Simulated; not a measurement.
# 96-atom supercell of wurtzite GaAs, part 3 of 3

PAW. The steps go on from the part before.

## Step 4: r²SCAN single point

The input, in.yaml:

```yaml
crystal:
  lattice:
    - [11.948687, 0.000000, 0.000000]
    - [-0.000002, 13.825585, 0.000000]
    - [0.000000, 0.000000, 13.158218]
  atoms:
    - { symbol: Ga, position: [0.000257, 0.166683, 0.000278] }
    - { symbol: Ga, position: [0.000257, 0.166683, 0.500278] }
    - { symbol: Ga, position: [0.333590, 0.166683, 0.000278] }
    - { symbol: Ga, position: [0.333590, 0.166683, 0.500278] }
    - { symbol: Ga, position: [0.166924, 0.416683, 0.000278] }
    - { symbol: Ga, position: [0.166924, 0.416683, 0.500278] }
    - { symbol: Ga, position: [0.000257, 0.666683, 0.000278] }
    - { symbol: Ga, position: [0.000257, 0.666683, 0.500278] }
    - { symbol: Ga, position: [0.666924, 0.166683, 0.000278] }
    - { symbol: Ga, position: [0.666924, 0.166683, 0.500278] }
    - { symbol: Ga, position: [0.500257, 0.416683, 0.000278] }
    - { symbol: Ga, position: [0.500257, 0.416683, 0.500278] }
    - { symbol: Ga, position: [0.333590, 0.666683, 0.000278] }
    - { symbol: Ga, position: [0.333590, 0.666683, 0.500278] }
    - { symbol: Ga, position: [0.166924, 0.916683, 0.000278] }
    - { symbol: Ga, position: [0.166924, 0.916683, 0.500278] }
    - { symbol: Ga, position: [0.833590, 0.416683, 0.000278] }
    - { symbol: Ga, position: [0.833590, 0.416683, 0.500278] }
    - { symbol: Ga, position: [0.666924, 0.666683, 0.000278] }
    - { symbol: Ga, position: [0.666924, 0.666683, 0.500278] }
    - { symbol: Ga, position: [0.500257, 0.916683, 0.000278] }
    - { symbol: Ga, position: [0.500257, 0.916683, 0.500278] }
    - { symbol: Ga, position: [0.833590, 0.916683, 0.000278] }
    - { symbol: Ga, position: [0.833590, 0.916683, 0.500278] }
    - { symbol: Ga, position: [0.166444, 0.083363, 0.250299] }
    - { symbol: Ga, position: [0.166444, 0.083363, 0.750299] }
    - { symbol: Ga, position: [0.999778, 0.333363, 0.250299] }
    - { symbol: Ga, position: [0.999778, 0.333363, 0.750299] }
    - { symbol: Ga, position: [0.499777, 0.083363, 0.250299] }
    - { symbol: Ga, position: [0.499778, 0.083363, 0.750299] }
    - { symbol: Ga, position: [0.333111, 0.333363, 0.250299] }
    - { symbol: Ga, position: [0.333111, 0.333363, 0.750299] }
    - { symbol: Ga, position: [0.166444, 0.583363, 0.250299] }
    - { symbol: Ga, position: [0.166444, 0.583363, 0.750299] }
    - { symbol: Ga, position: [0.999778, 0.833363, 0.250299] }
    - { symbol: Ga, position: [0.999777, 0.833363, 0.750299] }
    - { symbol: Ga, position: [0.833111, 0.083363, 0.250299] }
    - { symbol: Ga, position: [0.833111, 0.083363, 0.750299] }
    - { symbol: Ga, position: [0.666444, 0.333363, 0.250299] }
    - { symbol: Ga, position: [0.666444, 0.333363, 0.750299] }
    - { symbol: Ga, position: [0.499777, 0.583363, 0.250299] }
    - { symbol: Ga, position: [0.499778, 0.583363, 0.750299] }
    - { symbol: Ga, position: [0.333111, 0.833363, 0.250299] }
    - { symbol: Ga, position: [0.333111, 0.833363, 0.750299] }
    - { symbol: Ga, position: [0.833111, 0.583363, 0.250299] }
    - { symbol: Ga, position: [0.833111, 0.583363, 0.750299] }
    - { symbol: Ga, position: [0.666444, 0.833363, 0.250299] }
    - { symbol: Ga, position: [0.666444, 0.833363, 0.750299] }
    - { symbol: As, position: [0.000046, 0.166778, 0.187184] }
    - { symbol: As, position: [0.000046, 0.166778, 0.687184] }
    - { symbol: As, position: [0.333379, 0.166779, 0.187184] }
    - { symbol: As, position: [0.333379, 0.166779, 0.687184] }
    - { symbol: As, position: [0.166712, 0.416779, 0.187184] }
    - { symbol: As, position: [0.166712, 0.416779, 0.687184] }
    - { symbol: As, position: [0.000046, 0.666778, 0.187184] }
    - { symbol: As, position: [0.000046, 0.666778, 0.687184] }
    - { symbol: As, position: [0.666712, 0.166779, 0.187184] }
    - { symbol: As, position: [0.666712, 0.166779, 0.687184] }
    - { symbol: As, position: [0.500046, 0.416778, 0.187184] }
    - { symbol: As, position: [0.500046, 0.416778, 0.687184] }
    - { symbol: As, position: [0.333379, 0.666779, 0.187184] }
    - { symbol: As, position: [0.333379, 0.666779, 0.687184] }
    - { symbol: As, position: [0.166712, 0.916779, 0.187184] }
    - { symbol: As, position: [0.166712, 0.916779, 0.687184] }
    - { symbol: As, position: [0.833379, 0.416779, 0.187184] }
    - { symbol: As, position: [0.833379, 0.416779, 0.687184] }
    - { symbol: As, position: [0.666712, 0.666779, 0.187184] }
    - { symbol: As, position: [0.666712, 0.666779, 0.687184] }
    - { symbol: As, position: [0.500046, 0.916778, 0.187184] }
    - { symbol: As, position: [0.500046, 0.916778, 0.687184] }
    - { symbol: As, position: [0.833379, 0.916779, 0.187184] }
    - { symbol: As, position: [0.833379, 0.916779, 0.687184] }
    - { symbol: As, position: [0.166586, 0.083175, 0.437239] }
    - { symbol: As, position: [0.166586, 0.083175, 0.937239] }
    - { symbol: As, position: [0.999920, 0.333175, 0.437239] }
    - { symbol: As, position: [0.999920, 0.333175, 0.937239] }
    - { symbol: As, position: [0.499920, 0.083175, 0.437239] }
    - { symbol: As, position: [0.499920, 0.083175, 0.937239] }
    - { symbol: As, position: [0.333253, 0.333175, 0.437239] }
    - { symbol: As, position: [0.333253, 0.333175, 0.937239] }
    - { symbol: As, position: [0.166586, 0.583175, 0.437239] }
    - { symbol: As, position: [0.166586, 0.583175, 0.937239] }
    - { symbol: As, position: [0.999920, 0.833175, 0.437239] }
    - { symbol: As, position: [0.999920, 0.833175, 0.937239] }
    - { symbol: As, position: [0.833253, 0.083175, 0.437239] }
    - { symbol: As, position: [0.833253, 0.083175, 0.937239] }
    - { symbol: As, position: [0.666586, 0.333175, 0.437239] }
    - { symbol: As, position: [0.666586, 0.333175, 0.937239] }
    - { symbol: As, position: [0.499920, 0.583175, 0.437239] }
    - { symbol: As, position: [0.499920, 0.583175, 0.937239] }
    - { symbol: As, position: [0.333253, 0.833175, 0.437239] }
    - { symbol: As, position: [0.333253, 0.833175, 0.937239] }
    - { symbol: As, position: [0.833253, 0.583175, 0.437239] }
    - { symbol: As, position: [0.833253, 0.583175, 0.937239] }
    - { symbol: As, position: [0.666586, 0.833175, 0.437239] }
    - { symbol: As, position: [0.666586, 0.833175, 0.937239] }
kpoints:
  mp_grid: { grid: [1, 1, 1] }
hamiltonian:
  xc: r2scan
scf:
  occupations: { method: fermi_dirac, width: 0.01 }
output:
  forces: true
  eigenvalues: true
  populations: true
  eigenstates: { kpoints: [[0, 0, 0]], e_range: [-6.0, 6.0], localisation: true }
```

Launch:

```
> dft run in.yaml --threads 11 --pin off --max-ram 112100MiB --runs-dir r --events-out ev --progress --plain --backend cuda --devices 0, --max-vram 75GiB
```

Standard output:

```text
Pseudopotentials: kind: paw
Functional definition: r2SCAN
  parameter k0 = 0.174
  parameter k1 = 0.065
  parameter a1 = 4.9479
  exchange = r2scan_x(k0 = k0, k1 = k1, a1 = a1)
  correlation = r2scan_c
Crystal: 96 atoms, lattice volume = 2173.706 Å³
Basis set: ecut = 500 eV, 55163 PW (Γ), exchange–correlation on 360×432×384 points (64 copies of the dense FFT grid, shifted against one another)
Bands: 807, of which v1, the nominal top of the filled ones, is band 672 counted from 1 (671 counted from 0)
Symmetry: 24 space group operations
Space group: P1 (ITA 1), of the structure as read, at distance tolerance 1.3e-4 Å
k-points: 1
Non-local potential: Ga, projectors of the file, l = 0: 2, l = 1: 2, l = 2: 3, l = 3: 1
Non-local potential: As, projectors of the file, l = 0: 2, l = 1: 2, l = 2: 3, l = 3: 1
PAW form: soft (Blöchl's): semilocal exchange-correlation on the pseudo side does not see the compensation charge
PAW frozen core: Ga, regenerated for the run's functional (the file was generated under x = pbe(κ = 0.804, μ = 0.2195149727645171), c = pbe(β = 0.06672455060314922))
PAW frozen core: As, regenerated for the run's functional (the file was generated under x = pbe(κ = 0.804, μ = 0.2195149727645171), c = pbe(β = 0.06672455060314922))
PAW one-centre angular grid: Ga, 590 points (default); XC on 160 Gauss nodes
PAW one-centre angular grid: As, 590 points (default); XC on 160 Gauss nodes
Initial density: superposition of atomic densities (neutral atoms: chi_scale 0, normalization atom), corrected by the library's trained network
Initial wavefunctions: pseudopotential atomic-orbital guess
Functional: x = r2scan, c = r2scan; τ floored in thin density (d = 2e-4 eV/Å³)
SCF iter   1: F=—  HF=-415469.733644 eV  |F-HF|=—  |Δ(HF+E_count)|=         —  Δρ=8.95e-3  dr2=6.77e-1  dr2_τ=2.30e-1  ethr=1.77e-3  ⟨swp⟩=6.0  Hψ=2937  notcnv=0  defer=2
preconditioner: auto → Resta (q_TF=auto, 2.518 Å⁻¹)  ε∞=3.3  [insulator: Δε(μ)=0.923 eV  Ē_g=15.289 eV  σ=0.010 eV  W_gap=1.00  n_scr=572 (ndim 8)  ℏωp=23.4 eV  f_vac=0.083  D(μ)=0.00/eV (n_scr^D=0)  ε∞_Penn≈3.3]
SCF iter   2: F=—  HF=-415470.284610 eV  |F-HF|=—  |Δ(HF+E_count)|=   5.51e-1  Δρ=2.90e-3  dr2=1.13e-1  dr2_τ=2.03e-3  ethr=5.04e-5  ⟨swp⟩=3.0  Hψ=1610  notcnv=0  defer=130
SCF iter   3: F=—  HF=-415470.292139 eV  |F-HF|=—  |Δ(HF+E_count)|=   7.53e-3  Δρ=2.18e-3  dr2=4.98e-2  dr2_τ=3.15e-4  ethr=8.40e-6  ⟨swp⟩=2.0  Hψ=1114  notcnv=0  defer=130
SCF iter   4: F=—  HF=-415470.306013 eV  |F-HF|=—  |Δ(HF+E_count)|=   1.39e-2  Δρ=6.01e-4  dr2=5.49e-3  dr2_τ=5.38e-5  ethr=3.71e-6  ⟨swp⟩=3.0  Hψ=1354  notcnv=0  defer=130
SCF iter   5: F=—  HF=-415470.307496 eV  |F-HF|=—  |Δ(HF+E_count)|=   1.48e-3  Δρ=1.48e-4  dr2=3.31e-4  dr2_τ=7.27e-6  ethr=4.08e-7  ⟨swp⟩=2.0  Hψ=1354  notcnv=0  defer=130
SCF iter   6: F=—  HF=-415470.299157 eV  |F-HF|=—  |Δ(HF+E_count)|=   8.34e-3  Δρ=4.66e-5  dr2=5.38e-5  dr2_τ=5.99e-7  ethr=2.47e-8  ⟨swp⟩=2.0  Hψ=1349  notcnv=0  defer=130
SCF iter   7: F=—  HF=-415470.302673 eV  |F-HF|=—  |Δ(HF+E_count)|=   3.52e-3  Δρ=1.13e-5  dr2=4.12e-6  dr2_τ=1.95e-8  ethr=4.00e-9  ⟨swp⟩=2.0  Hψ=869  notcnv=0  defer=130
SCF iter   8: F=-415470.302674 eV  HF=-415470.302674 eV  |F-HF|=2.39e-9  |Δ(HF+E_count)|=   9.06e-7  Δρ=1.25e-6  dr2=3.25e-8  dr2_τ=4.61e-10  ethr=7.44e-12  ⟨swp⟩=11.0  Hψ=5500  notcnv=0
SCF 1 converged in 8 iterations: F = -415470.302674 eV  dr2 = 3.25e-8
NSCF: frozen V_eff on 1 k-points
SCF converged after 8 iterations
Free energy (F): -415470.302674 eV
Harris-Foulkes:  -415470.302674 eV  (|F-HF|=2.39e-9)
Internal energy: -415470.302674 eV  (E = F + TS)
E sigma→0 (E₀):  -415470.302674 eV
Fermi energy:    8.527891 eV
--- Per-component energies (eV) ---
  E_band       = -15905.788795
  E_kinetic    = 10500.227745
  E_local      = -188666.140828  (includes V_loc(G=0)·N_el)
  E_nonlocal   = -11643.526328
  E_hartree    = 95178.269056
  E_xc         = -6553.110363
  E_vxc        = -6900.855853  (∫ρ·V_xc dr)
  E_paw        = -184919.727926  (= ΣΔE_a)
  E_vpaw       = -9911.094878  (= ΣTr[D̂ρ^β])
  E_aug_tail   = -0.002060  (compensation charges beyond the density's cutoff)
  E_vtau       = 359.099694  (kinetic-family band-sum trace: ∫τ·v_τ [+ j·A + Jᵃ·Aᵃ] dr)
  E_ewald      = -129264.989045
  E_core_change = -101.302925  (= ΣΔE_core)
  E_smearing   = -0.000000  (= −TS)
  E_closure    = -0.000000  (closes the sum)
  Σ components = -415470.302674   (vs F -415470.302674, Δ=0.00e0)
--- Forces (eV/Å), atoms counted from 1 ---
  atom   1  Ga    -0.03584620     0.02541533     0.03967995
  atom   2  Ga    -0.03584620     0.02541533     0.03967995
  atom   3  Ga    -0.03584620     0.02541533     0.03967995
  atom   4  Ga    -0.03584620     0.02541533     0.03967995
  atom   5  Ga    -0.03584620     0.02541533     0.03967995
  atom   6  Ga    -0.03584620     0.02541533     0.03967995
  atom   7  Ga    -0.03584620     0.02541533     0.03967995
  atom   8  Ga    -0.03584620     0.02541533     0.03967995
  atom   9  Ga    -0.03584620     0.02541533     0.03967995
  atom  10  Ga    -0.03584620     0.02541533     0.03967995
  atom  11  Ga    -0.03584620     0.02541533     0.03967995
  atom  12  Ga    -0.03584620     0.02541533     0.03967995
  atom  13  Ga    -0.03584620     0.02541533     0.03967995
  atom  14  Ga    -0.03584620     0.02541533     0.03967995
  atom  15  Ga    -0.03584620     0.02541533     0.03967995
  atom  16  Ga    -0.03584620     0.02541533     0.03967995
  atom  17  Ga    -0.03584620     0.02541533     0.03967995
  atom  18  Ga    -0.03584620     0.02541533     0.03967995
  atom  19  Ga    -0.03584620     0.02541533     0.03967995
  atom  20  Ga    -0.03584620     0.02541533     0.03967995
  atom  21  Ga    -0.03584620     0.02541533     0.03967995
  atom  22  Ga    -0.03584620     0.02541533     0.03967995
  atom  23  Ga    -0.03584620     0.02541533     0.03967995
  atom  24  Ga    -0.03584620     0.02541533     0.03967995
  atom  25  Ga     0.02783433    -0.03747317     0.03726266
  atom  26  Ga     0.02783433    -0.03747317     0.03726266
  atom  27  Ga     0.02783433    -0.03747317     0.03726266
  atom  28  Ga     0.02783433    -0.03747317     0.03726266
  atom  29  Ga     0.02783433    -0.03747317     0.03726266
  atom  30  Ga     0.02783433    -0.03747317     0.03726266
  atom  31  Ga     0.02783433    -0.03747317     0.03726266
  atom  32  Ga     0.02783433    -0.03747317     0.03726266
  atom  33  Ga     0.02783433    -0.03747317     0.03726266
  atom  34  Ga     0.02783433    -0.03747317     0.03726266
  atom  35  Ga     0.02783433    -0.03747317     0.03726266
  atom  36  Ga     0.02783433    -0.03747317     0.03726266
  atom  37  Ga     0.02783433    -0.03747317     0.03726266
  atom  38  Ga     0.02783433    -0.03747317     0.03726266
  atom  39  Ga     0.02783433    -0.03747317     0.03726266
  atom  40  Ga     0.02783433    -0.03747317     0.03726266
  atom  41  Ga     0.02783433    -0.03747317     0.03726266
  atom  42  Ga     0.02783433    -0.03747317     0.03726266
  atom  43  Ga     0.02783433    -0.03747317     0.03726266
  atom  44  Ga     0.02783433    -0.03747317     0.03726266
  atom  45  Ga     0.02783433    -0.03747317     0.03726266
  atom  46  Ga     0.02783433    -0.03747317     0.03726266
  atom  47  Ga     0.02783433    -0.03747317     0.03726266
  atom  48  Ga     0.02783433    -0.03747317     0.03726266
  atom  49  As    -0.02700423     0.02038585    -0.03377268
  atom  50  As    -0.02700423     0.02038585    -0.03377268
  atom  51  As    -0.02700423     0.02038585    -0.03377268
  atom  52  As    -0.02700423     0.02038585    -0.03377268
  atom  53  As    -0.02700423     0.02038585    -0.03377268
  atom  54  As    -0.02700423     0.02038585    -0.03377268
  atom  55  As    -0.02700423     0.02038585    -0.03377268
  atom  56  As    -0.02700423     0.02038585    -0.03377268
  atom  57  As    -0.02700423     0.02038585    -0.03377268
  atom  58  As    -0.02700423     0.02038585    -0.03377268
  atom  59  As    -0.02700423     0.02038585    -0.03377268
  atom  60  As    -0.02700423     0.02038585    -0.03377268
  atom  61  As    -0.02700423     0.02038585    -0.03377268
  atom  62  As    -0.02700423     0.02038585    -0.03377268
  atom  63  As    -0.02700423     0.02038585    -0.03377268
  atom  64  As    -0.02700423     0.02038585    -0.03377268
  atom  65  As    -0.02700423     0.02038585    -0.03377268
  atom  66  As    -0.02700423     0.02038585    -0.03377268
  atom  67  As    -0.02700423     0.02038585    -0.03377268
  atom  68  As    -0.02700423     0.02038585    -0.03377268
  atom  69  As    -0.02700423     0.02038585    -0.03377268
  atom  70  As    -0.02700423     0.02038585    -0.03377268
  atom  71  As    -0.02700423     0.02038585    -0.03377268
  atom  72  As    -0.02700423     0.02038585    -0.03377268
  atom  73  As     0.03501604    -0.00832813    -0.04318255
  atom  74  As     0.03501604    -0.00832813    -0.04318255
  atom  75  As     0.03501604    -0.00832813    -0.04318255
  atom  76  As     0.03501604    -0.00832813    -0.04318255
  atom  77  As     0.03501604    -0.00832813    -0.04318255
  atom  78  As     0.03501604    -0.00832813    -0.04318255
  atom  79  As     0.03501604    -0.00832813    -0.04318255
  atom  80  As     0.03501604    -0.00832813    -0.04318255
  atom  81  As     0.03501604    -0.00832813    -0.04318255
  atom  82  As     0.03501604    -0.00832813    -0.04318255
  atom  83  As     0.03501604    -0.00832813    -0.04318255
  atom  84  As     0.03501604    -0.00832813    -0.04318255
  atom  85  As     0.03501604    -0.00832813    -0.04318255
  atom  86  As     0.03501604    -0.00832813    -0.04318255
  atom  87  As     0.03501604    -0.00832813    -0.04318255
  atom  88  As     0.03501604    -0.00832813    -0.04318255
  atom  89  As     0.03501604    -0.00832813    -0.04318255
  atom  90  As     0.03501604    -0.00832813    -0.04318255
  atom  91  As     0.03501604    -0.00832813    -0.04318255
  atom  92  As     0.03501604    -0.00832813    -0.04318255
  atom  93  As     0.03501604    -0.00832813    -0.04318255
  atom  94  As     0.03501604    -0.00832813    -0.04318255
  atom  95  As     0.03501604    -0.00832813    -0.04318255
  atom  96  As     0.03501604    -0.00832813    -0.04318255
  max |Σ_I F_I| component: 3.03e-4 eV/Å
--- Band table (eV) ---
  k-point 0: bands = [... 660 lower levels ..., "6.7809", "6.9413", "6.9413", "7.2689", "7.2751", "7.2931", "7.2940", "7.3178", "7.3178", "7.8324", "8.0129", "8.0317", "9.0227", "9.1165", "9.6188", "9.6210", "9.6557", "9.8629", "9.8664", "10.0707", "10.0707", "10.1540", "10.1540", "10.1565", ... 123 higher levels ...]
--- Löwdin populations: 96 sites ---
  site symbol       q [e]
     0     Ga     12.8876
     1     Ga     12.8876
     2     Ga     12.8876
     3     Ga     12.8876
     4     Ga     12.8876
     5     Ga     12.8876
     6     Ga     12.8876
     7     Ga     12.8876
     8     Ga     12.8876
     9     Ga     12.8876
    10     Ga     12.8876
    11     Ga     12.8876
    12     Ga     12.8876
    13     Ga     12.8876
    14     Ga     12.8876
    15     Ga     12.8876
    16     Ga     12.8876
    17     Ga     12.8876
    18     Ga     12.8876
    19     Ga     12.8876
    20     Ga     12.8876
    21     Ga     12.8876
    22     Ga     12.8876
    23     Ga     12.8876
    24     Ga     12.8877
    25     Ga     12.8877
    26     Ga     12.8877
    27     Ga     12.8877
    28     Ga     12.8877
    29     Ga     12.8877
    30     Ga     12.8877
    31     Ga     12.8877
    32     Ga     12.8877
    33     Ga     12.8877
    34     Ga     12.8877
    35     Ga     12.8877
    36     Ga     12.8877
    37     Ga     12.8877
    38     Ga     12.8877
    39     Ga     12.8877
    40     Ga     12.8877
    41     Ga     12.8877
    42     Ga     12.8877
    43     Ga     12.8877
    44     Ga     12.8877
    45     Ga     12.8877
    46     Ga     12.8877
    47     Ga     12.8877
    48     As     15.0676
    49     As     15.0676
    50     As     15.0676
    51     As     15.0676
    52     As     15.0676
    53     As     15.0676
    54     As     15.0676
    55     As     15.0676
    56     As     15.0676
    57     As     15.0676
    58     As     15.0676
    59     As     15.0676
    60     As     15.0676
    61     As     15.0676
    62     As     15.0676
    63     As     15.0676
    64     As     15.0676
    65     As     15.0676
    66     As     15.0676
    67     As     15.0676
    68     As     15.0676
    69     As     15.0676
    70     As     15.0676
    71     As     15.0676
    72     As     15.0674
    73     As     15.0674
    74     As     15.0674
    75     As     15.0674
    76     As     15.0674
    77     As     15.0674
    78     As     15.0674
    79     As     15.0674
    80     As     15.0674
    81     As     15.0674
    82     As     15.0674
    83     As     15.0674
    84     As     15.0674
    85     As     15.0674
    86     As     15.0674
    87     As     15.0674
    88     As     15.0674
    89     As     15.0674
    90     As     15.0674
    91     As     15.0674
    92     As     15.0674
    93     As     15.0674
    94     As     15.0674
    95     As     15.0674
  spilling = 0.001602 (of n_electrons = 1344.000000)
```

Wall time 7.4 s (1 × NVIDIA H100 80GB HBM3 with 11 threads of AMD EPYC 7R13, shared host); peak host memory 5.3 GiB.

Top filled level 8.032 eV, lowest empty level 9.023 eV: 0.99 eV apart at the Γ point alone.

Frontier states and how far they spread:

| level (eV) | spin | filling | atoms sharing it | main element | its share | largest atom |
| --- | --- | --- | --- | --- | --- | --- |
| -0.20 | both | 2.00 | 77.5 | As | 0.74 | – |
| -0.02 | both | 2.00 | 74.9 | As | 0.77 | – |
| 0.00 | both | 2.00 | 74.6 | As | 0.77 | – |
| 0.99 | both | 0.00 | 93.8 | Ga | 0.58 | – |
| 1.08 | both | 0.00 | 94.7 | Ga | 0.56 | – |
| 1.59 | both | 0.00 | 91.3 | Ga | 0.54 | – |
| 1.59 | both | 0.00 | 91.3 | Ga | 0.54 | – |

The largest force by r²SCAN is only 0.06 eV/Å (on Ga27), so the positions lie close to this level's own in this cell.

## Step 5: What came out

The summary covers parts 1 to 3. Changes of volume or cell count from the first structure of part 1.

```
             level         time   k points  top filled to lowest empty (eV)  energy (eV/atom)  pressure (GPa)
PBEsol, relaxation  9.2 s (GPU)  (¼, ¼, ¼)                             1.25        -4278.4214            0.00
             HSE06   90 s (GPU)          Γ                             1.42        -4320.7419               -
            r²SCAN  7.4 s (GPU)          Γ                             0.99        -4327.8157               -
```

| quantity | value |
| --- | --- |
| relaxation | 4 recorded steps, 0.01 eV gained |
| largest shift | 0.00 Å |
| relaxed cell | a = 11.949 Å, b = 13.826 Å, c = 13.158 Å, α = 90.00°, β = 90.00°, γ = 90.00° |

**Reading.** Relaxation gains 0.01 eV and leaves the fractional positions as they were, while the volume changes by +0.0 %. At the same k points, r²SCAN gives a spacing 0.43 eV smaller than the 1.42 eV of HSE06. The relaxation ran on other k points, so part of any difference from the later rows can come from the mesh. The HSE06 single point took about 12 times as long as the r²SCAN one on the same kind of device. Spin–orbit coupling is left out, which matters for the band edges of the heavier elements here. With one k point the spacing samples only the states that fold onto it, so it can exceed the gap over the zone.
